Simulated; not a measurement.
# MgCl3: the cost of one run

Computed with an electronic-structure code (DFT PBE, scalar-relativistic, plane waves, PAW, unless a step's input says otherwise).

## Step 1: The system as given

Symmetry: R-3c, No. 167, trigonal system. Conventional cell: a = 6.612 Å, b = 6.612 Å, c = 16.691 Å, α = 90.00°, β = 90.00°, γ = 120.00°. Mg (site symmetry -3) is surrounded by 6 Cl at 2.41 Å. Cl (site symmetry 2) is surrounded by 2 Mg at 2.41 Å.

Structure file:

```
CELL_PARAMETERS angstrom
3.30606 1.90875 5.56371
-3.30606 1.90875 5.56371
0.00000 -3.81751 5.56371
ATOMIC_POSITIONS crystal
Mg 0.50000 0.50000 0.50000
Mg 0.00000 0.00000 0.00000
Cl 0.17750 0.32250 0.75000
Cl 0.75000 0.17750 0.32250
Cl 0.32250 0.75000 0.17750
Cl 0.82250 0.67750 0.25000
Cl 0.25000 0.82250 0.67750
Cl 0.67750 0.25000 0.82250
```

(A quick probe on a coarse mesh, which set the mesh and smearing, is not shown.)

## Step 3: The relaxation

Input file input.yaml:

```yaml
crystal:
  lattice:
    - [3.3060580619, 1.9087535119, 5.5637116557]
    - [-3.3060580619, 1.9087535119, 5.5637116557]
    - [0.0, -3.817507024, 5.5637116557]
  atoms:
    - { symbol: Mg, position: [0.5, 0.5, 0.5] }
    - { symbol: Mg, position: [0.0, 0.0, 0.0] }
    - { symbol: Cl, position: [0.1775, 0.3225, 0.75] }
    - { symbol: Cl, position: [0.75, 0.1775, 0.3225] }
    - { symbol: Cl, position: [0.3225, 0.75, 0.1775] }
    - { symbol: Cl, position: [0.8225, 0.6775, 0.25] }
    - { symbol: Cl, position: [0.25, 0.8225, 0.6775] }
    - { symbol: Cl, position: [0.6775, 0.25, 0.8225] }
basis:
  ecutwfc: 420
kpoints:
  mp_grid: { grid: [6, 6, 6] }
hamiltonian:
  xc: pbe
scf:
  occupations: { method: gaussian, width: 0.1 }
output:
  forces: true
  stress: true
  eigenvalues: true
relax:
  adjacent_minimum: "off"
  f_tol: 0.01
  max_steps: 80
  cell: { stress_tol: 0.05 }
```

On the command line:

```bash
> dft run input.yaml --threads 1 --pin off --max-ram 2560MiB --backend cpu --events-out ev --progress --plain --runs-dir out
```

What time and memory should one allow on 1 thread of Arm Neoverse V1, shared host?

About 3.5 min, with a peak of 0.56 GiB.
